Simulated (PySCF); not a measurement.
# C2H8ClGeP: core binding energies at several levels of theory, part 3 of 4

PySCF 2.14.0. Atoms count from 0. The steps go on from the part before.

### 7 Core-electron binding energies: HF, X2C

The job: settings as JSON, then the geometry in Å.

```
{"job": {"kind": "xps", "xc": "HF"}, "charge": 0, "multiplicity": 1}
P      1.971769     1.006320    -0.583995
Ge     0.783407    -0.928314    -0.049253
C     -0.969592    -0.361815     0.650253
C     -1.641942     0.730319    -0.151622
Cl    -1.964288     0.212473    -1.837470
H      2.486084     1.171778     0.739995
H      3.122380     0.286782    -1.031347
H      1.497183    -1.758656     1.039045
H      0.643860    -1.781288    -1.320557
H     -1.621641    -1.247762     0.712742
H     -0.813855    -0.001869     1.681631
H     -2.612972     1.016709     0.276976
H     -1.014425     1.631247    -0.222148
```

Level: delta-SCF UKS HF, pcX-2 on the ionised atom, pcseg-1 elsewhere, spin-free X2C.

Output:

```text
ground state, core basis on atom 0 (P), 173 functions
  cycle   1  E = -2974.93018987  |g| = 4.49e-01
  cycle   2  E = -2974.99537077  |g| = 2.32e-01
  cycle   3  E = -2975.00967432  |g| = 5.17e-02
  cycle   4  E = -2975.01108858  |g| = 1.18e-02
  cycle   5  E = -2975.01115535  |g| = 3.36e-03
  cycle   6  E = -2975.01116458  |g| = 1.02e-03
  cycle   7  E = -2975.01116532  |g| = 3.31e-04
  E(ground) = -2975.01116532 Eh
hole in P 1s of atom 0
  cycle   1  E = -2894.84781536  |g| = 4.68e+00
  cycle   2  E = -2895.83950677  |g| = 1.09e+00
  cycle   3  E = -2895.96917850  |g| = 1.10e-01
  cycle   4  E = -2895.97290994  |g| = 2.04e-02
  cycle   5  E = -2895.97313161  |g| = 5.16e-03
  cycle   6  E = -2895.97317282  |g| = 2.78e-03
  cycle   7  E = -2895.97318811  |g| = 1.63e-03
  cycle   8  E = -2895.97319651  |g| = 7.95e-04
  cycle   9  E = -2895.97319885  |g| = 2.90e-04
  E(ion) = -2895.97319885 Eh   <S^2> = 0.7552   hole on atom = 1.000   binding energy = 2150.733 eV
hole in P 2p of atom 0
  cycle   1  E = -2969.63300731  |g| = 1.34e+00
  cycle   2  E = -2969.96474485  |g| = 4.82e-01
  cycle   3  E = -2970.01301439  |g| = 2.91e-02
  cycle   4  E = -2970.01366022  |g| = 1.16e-02
  cycle   5  E = -2970.01379769  |g| = 5.33e-03
  cycle   6  E = -2970.01385278  |g| = 2.69e-03
  cycle   7  E = -2970.01386921  |g| = 1.46e-03
  cycle   8  E = -2970.01387565  |g| = 7.30e-04
  cycle   9  E = -2970.01387753  |g| = 2.47e-04
  E(ion) = -2970.01387753 Eh   <S^2> = 0.7610   hole on atom = 1.002   binding energy = 135.983 eV
  2p3/2 = 135.711 eV   2p1/2 = 136.563 eV
ground state, core basis on atom 2 (C), 162 functions
  cycle   1  E = -2974.91946833  |g| = 3.08e-02
  cycle   2  E = -2974.91962775  |g| = 5.71e-03
  cycle   3  E = -2974.91963902  |g| = 2.67e-03
  cycle   4  E = -2974.91964138  |g| = 5.90e-04
  cycle   5  E = -2974.91964163  |g| = 1.47e-04
  E(ground) = -2974.91964163 Eh
hole in C 1s of atom 2
  cycle   1  E = -2963.66872154  |g| = 1.50e+00
  cycle   2  E = -2963.99659268  |g| = 8.43e-01
  cycle   3  E = -2964.23993414  |g| = 1.13e-01
  cycle   4  E = -2964.24579205  |g| = 2.24e-02
  cycle   5  E = -2964.24642634  |g| = 1.40e-02
  cycle   6  E = -2964.24680310  |g| = 7.71e-03
  cycle   7  E = -2964.24694495  |g| = 2.63e-03
  cycle   8  E = -2964.24696075  |g| = 7.88e-04
  cycle   9  E = -2964.24696192  |g| = 3.02e-04
  E(ion) = -2964.24696192 Eh   <S^2> = 0.7890   hole on atom = 1.000   binding energy = 290.418 eV
ground state, core basis on atom 3 (C), 162 functions
  cycle   1  E = -2974.92021563  |g| = 3.04e-02
  cycle   2  E = -2974.92034442  |g| = 6.83e-03
  cycle   3  E = -2974.92035548  |g| = 2.79e-03
  cycle   4  E = -2974.92035763  |g| = 4.23e-04
  E(ground) = -2974.92035763 Eh
hole in C 1s of atom 3
  cycle   1  E = -2963.61100931  |g| = 1.49e+00
  cycle   2  E = -2963.88520763  |g| = 9.09e-01
  cycle   3  E = -2964.16911656  |g| = 1.42e-01
  cycle   4  E = -2964.17864888  |g| = 2.83e-02
  cycle   5  E = -2964.17959051  |g| = 1.76e-02
  cycle   6  E = -2964.18035719  |g| = 1.12e-02
  cycle   7  E = -2964.18082826  |g| = 5.84e-03
  cycle   8  E = -2964.18096488  |g| = 2.82e-03
  cycle   9  E = -2964.18099539  |g| = 1.45e-03
  cycle  10  E = -2964.18100346  |g| = 5.06e-04
  cycle  11  E = -2964.18100416  |g| = 1.70e-04
  E(ion) = -2964.18100416 Eh   <S^2> = 0.8231   hole on atom = 1.000   binding energy = 292.233 eV
ground state, core basis on atom 4 (Cl), 173 functions
  cycle   1  E = -2975.10102547  |g| = 1.17e-01
  cycle   2  E = -2975.10124127  |g| = 1.20e-02
  cycle   3  E = -2975.10125533  |g| = 4.08e-03
  cycle   4  E = -2975.10125874  |g| = 1.10e-03
  cycle   5  E = -2975.10125919  |g| = 3.61e-04
  E(ground) = -2975.10125919 Eh
hole in Cl 1s of atom 4
  cycle   1  E = -2869.90424198  |g| = 5.42e+00
  cycle   2  E = -2871.00306747  |g| = 1.15e+00
  cycle   3  E = -2871.12183918  |g| = 1.12e-01
  cycle   4  E = -2871.12473257  |g| = 2.17e-02
  cycle   5  E = -2871.12495646  |g| = 6.18e-03
  cycle   6  E = -2871.12499038  |g| = 2.31e-03
  cycle   7  E = -2871.12499779  |g| = 8.01e-04
  cycle   8  E = -2871.12499892  |g| = 3.27e-04
  E(ion) = -2871.12499892 Eh   <S^2> = 0.7529   hole on atom = 1.000   binding energy = 2829.338 eV
hole in Cl 2p of atom 4
  cycle   1  E = -2967.08588199  |g| = 1.63e+00
  cycle   2  E = -2967.48862231  |g| = 5.60e-01
  cycle   3  E = -2967.53831065  |g| = 3.45e-02
  cycle   4  E = -2967.53916510  |g| = 1.53e-02
  cycle   5  E = -2967.53937753  |g| = 7.67e-03
  cycle   6  E = -2967.53946536  |g| = 3.35e-03
  cycle   7  E = -2967.53948758  |g| = 1.45e-03
  cycle   8  E = -2967.53949248  |g| = 5.34e-04
  cycle   9  E = -2967.53949310  |g| = 1.33e-04
  E(ion) = -2967.53949310 Eh   <S^2> = 0.7630   hole on atom = 1.001   binding energy = 205.766 eV
  2p3/2 = 205.205 eV   2p1/2 = 206.811 eV
```

It took 49 s on 1 thread of Arm Neoverse V1, shared host; peak memory 0.71 GiB.

The holes in one table. −ε is the ground-state orbital energy:

```
       hole  stands for                   environment  ΔSCF (eV; 2p as the shell's mean)  −ε (eV)   ⟨S²⟩
  P1s on P0          P0  phosphorus bonded to Ge, 2 H                            2150.73   2181.4  0.755
  P2p on P0          P0  phosphorus bonded to Ge, 2 H                             136.00    146.4  0.761
  C1s on C2          C2          sp3 CH2 bonded to Ge                             290.42    306.2  0.789
  C1s on C3          C3          sp3 CH2 bonded to Cl                             292.23    307.7  0.823
Cl1s on Cl4         Cl4          chlorine bonded to C                            2829.34   2862.6  0.753
Cl2p on Cl4         Cl4          chlorine bonded to C                             205.74    218.1  0.763
```

With the spin-orbit splitting: P0 2p3/2 135.71, 2p1/2 136.56 eV; Cl4 2p3/2 205.21, 2p1/2 206.81 eV. The table gives each 2p level as the mean over the whole 2p shell (two parts 2p3/2, one part 2p1/2), which differs a little from the single hole in the log.

### 8 X-ray photoelectron lines: SCAN, X2C

Settings changed since step 7:

```diff
@@ -1,2 +1,2 @@
-{"job": {"kind": "xps", "xc": "HF"}, "charge": 0, "multiplicity": 1}
+{"job": {"kind": "xps", "basis": "pcX-1"}, "charge": 0, "multiplicity": 1}
 P      1.971769     1.006320    -0.583995
```

With the program's defaults for keys left out, this is: delta-SCF UKS SCAN, pcX-1 on the ionised atom, pcseg-1 elsewhere, spin-free X2C.

Output:

```text
ground state, core basis on atom 0 (P), 153 functions
  cycle   1  E = -2978.61437805  |g| = 3.51e-01
  cycle   2  E = -2978.59520697  |g| = 4.29e-01
  cycle   3  E = -2978.64814580  |g| = 6.17e-02
  cycle   4  E = -2978.64914131  |g| = 2.89e-02
  cycle   5  E = -2978.64937748  |g| = 7.82e-03
  cycle   6  E = -2978.64939421  |g| = 2.00e-03
  cycle   7  E = -2978.64939453  |g| = 5.13e-04
  cycle   8  E = -2978.64939763  |g| = 1.33e-04
  E(ground) = -2978.77968727 Eh
hole in P 1s of atom 0
  cycle   1  E = -2898.49006341  |g| = 4.71e+00
  cycle   2  E = -2895.96403611  |g| = 2.75e+00
  cycle   3  E = -2889.24361163  |g| = 2.72e+00
  cycle   4  E = -2899.43103927  |g| = 5.88e-01
  cycle   5  E = -2899.36861416  |g| = 7.01e-01
  cycle   6  E = -2899.64190845  |g| = 3.98e-02
  cycle   7  E = -2899.64244399  |g| = 2.58e-02
  cycle   8  E = -2899.64281087  |g| = 6.86e-03
  cycle   9  E = -2899.64283633  |g| = 2.40e-03
  cycle  10  E = -2899.64283997  |g| = 5.52e-04
  cycle  11  E = -2899.64284138  |g| = 2.83e-04
  E(ion) = -2899.77455107 Eh   <S^2> = 0.7520   hole on atom = 1.000   binding energy = 2149.839 eV
hole in P 2p of atom 0
  cycle   1  E = -2973.22554124  |g| = 1.38e+00
  cycle   2  E = -2971.42502548  |g| = 1.63e+00
  cycle   3  E = -2973.27766607  |g| = 6.41e-01
  cycle   4  E = -2973.60564728  |g| = 1.18e-01
  cycle   5  E = -2973.61471199  |g| = 7.22e-02
  cycle   6  E = -2973.61765642  |g| = 2.11e-02
  cycle   7  E = -2973.61791029  |g| = 5.63e-03
  cycle   8  E = -2973.61792912  |g| = 2.48e-03
  cycle   9  E = -2973.61792973  |g| = 1.04e-03
  cycle  10  E = -2973.61793215  |g| = 4.74e-04
  E(ion) = -2973.75891580 Eh   <S^2> = 0.7533   hole on atom = 1.002   binding energy = 136.622 eV
  2p3/2 = 136.397 eV   2p1/2 = 137.284 eV
ground state, core basis on atom 2 (C), 141 functions
  cycle   1  E = -2978.53323514  |g| = 5.90e-02
  cycle   2  E = -2978.53215284  |g| = 7.91e-02
  cycle   3  E = -2978.53426349  |g| = 8.57e-03
  cycle   4  E = -2978.53428048  |g| = 3.97e-03
  cycle   5  E = -2978.53428549  |g| = 1.17e-03
  cycle   6  E = -2978.53428889  |g| = 2.35e-04
  E(ground) = -2978.69518346 Eh
hole in C 1s of atom 2
  cycle   1  E = -2967.27047045  |g| = 1.51e+00
  cycle   2  E = -2966.31930882  |g| = 1.96e+00
  cycle   3  E = -2967.77887199  |g| = 3.89e-01
  cycle   4  E = -2967.83052574  |g| = 1.97e-01
  cycle   5  E = -2967.85223004  |g| = 6.33e-02
  cycle   6  E = -2967.85413442  |g| = 1.12e-02
  cycle   7  E = -2967.85420682  |g| = 3.96e-03
  cycle   8  E = -2967.85422173  |g| = 1.90e-03
  cycle   9  E = -2967.85422304  |g| = 7.78e-04
  cycle  10  E = -2967.85422464  |g| = 3.34e-04
  E(ion) = -2968.01346120 Eh   <S^2> = 0.7691   hole on atom = 1.000   binding energy = 290.664 eV
ground state, core basis on atom 3 (C), 141 functions
  cycle   1  E = -2978.53377243  |g| = 4.58e-02
  cycle   2  E = -2978.53329255  |g| = 6.15e-02
  cycle   3  E = -2978.53423877  |g| = 4.05e-03
  cycle   4  E = -2978.53424251  |g| = 1.81e-03
  cycle   5  E = -2978.53424158  |g| = 5.17e-04
  cycle   6  E = -2978.53424075  |g| = 8.14e-05
  E(ground) = -2978.69491150 Eh
hole in C 1s of atom 3
  cycle   1  E = -2967.22420241  |g| = 1.51e+00
  cycle   2  E = -2964.69736864  |g| = 2.35e+00
  cycle   3  E = -2967.52838080  |g| = 6.21e-01
  cycle   4  E = -2967.75386428  |g| = 2.80e-01
  cycle   5  E = -2967.78816977  |g| = 1.15e-01
  cycle   6  E = -2967.79531020  |g| = 2.41e-02
  cycle   7  E = -2967.79569933  |g| = 7.44e-03
  cycle   8  E = -2967.79573905  |g| = 3.50e-03
  cycle   9  E = -2967.79574816  |g| = 1.29e-03
  cycle  10  E = -2967.79575153  |g| = 8.67e-04
  cycle  11  E = -2967.79575223  |g| = 3.25e-04
  E(ion) = -2967.95274334 Eh   <S^2> = 0.7761   hole on atom = 1.000   binding energy = 292.309 eV
ground state, core basis on atom 4 (Cl), 153 functions
  cycle   1  E = -2978.71231053  |g| = 3.16e-01
  cycle   2  E = -2978.71233152  |g| = 4.52e-02
  cycle   3  E = -2978.71206361  |g| = 4.74e-02
  cycle   4  E = -2978.71261460  |g| = 1.23e-02
  cycle   5  E = -2978.71264478  |g| = 2.83e-03
  cycle   6  E = -2978.71264245  |g| = 4.54e-04
  E(ground) = -2978.86044304 Eh
hole in Cl 1s of atom 4
  cycle   1  E = -2873.52316956  |g| = 5.47e+00
  cycle   2  E = -2872.87147774  |g| = 2.32e+00
  cycle   3  E = -2859.49932416  |g| = 3.21e+00
  cycle   4  E = -2874.67528362  |g| = 4.06e-01
  cycle   5  E = -2874.68282524  |g| = 3.89e-01
  cycle   6  E = -2874.76158684  |g| = 5.62e-02
  cycle   7  E = -2874.76315527  |g| = 3.09e-02
  cycle   8  E = -2874.76375760  |g| = 1.12e-02
  cycle   9  E = -2874.76384613  |g| = 3.58e-03
  cycle  10  E = -2874.76385315  |g| = 6.99e-04
  cycle  11  E = -2874.76385568  |g| = 3.27e-04
  E(ion) = -2874.91936414 Eh   <S^2> = 0.7524   hole on atom = 1.000   binding energy = 2828.381 eV
hole in Cl 2p of atom 4
  cycle   1  E = -2970.65640783  |g| = 1.69e+00
  cycle   2  E = -2969.48826831  |g| = 1.53e+00
  cycle   3  E = -2970.48370497  |g| = 9.52e-01
  cycle   4  E = -2971.07343413  |g| = 2.42e-01
  cycle   5  E = -2971.10308005  |g| = 1.42e-01
  cycle   6  E = -2971.11458116  |g| = 4.18e-02
  cycle   7  E = -2971.11553445  |g| = 1.36e-02
  cycle   8  E = -2971.11564354  |g| = 2.36e-03
  cycle   9  E = -2971.11564416  |g| = 8.00e-04
  cycle  10  E = -2971.11564587  |g| = 3.55e-04
  E(ion) = -2971.27192069 Eh   <S^2> = 0.7515   hole on atom = 1.001   binding energy = 206.494 eV
  2p3/2 = 205.883 eV   2p1/2 = 207.526 eV
```

Run time: 40 s. Hardware: 1 thread of Arm Neoverse V1, shared host; peak memory 0.48 GiB.

Binding energies by hole, beside the orbital energy of the ground state; the difference holds orbital relaxation and, for a density functional, its self-interaction error:

```
       hole  stands for                   environment  ΔSCF (eV; 2p as the shell's mean)  −ε (eV)   ⟨S²⟩
  P1s on P0          P0  phosphorus bonded to Ge, 2 H                            2149.84   2092.7  0.752
  P2p on P0          P0  phosphorus bonded to Ge, 2 H                             136.69    125.8  0.753
  C1s on C2          C2          sp3 CH2 bonded to Ge                             290.66    274.1  0.769
  C1s on C3          C3          sp3 CH2 bonded to Cl                             292.31    275.4  0.776
Cl1s on Cl4         Cl4          chlorine bonded to C                            2828.38   2763.4  0.752
Cl2p on Cl4         Cl4          chlorine bonded to C                             206.43    193.2  0.751
```

With the spin-orbit splitting: P0 2p3/2 136.40, 2p1/2 137.28 eV; Cl4 2p3/2 205.88, 2p1/2 207.53 eV. The table gives each 2p level as the mean over the whole 2p shell (two parts 2p3/2, one part 2p1/2), which differs a little from the single hole in the log.

[end of part 3 of 4]
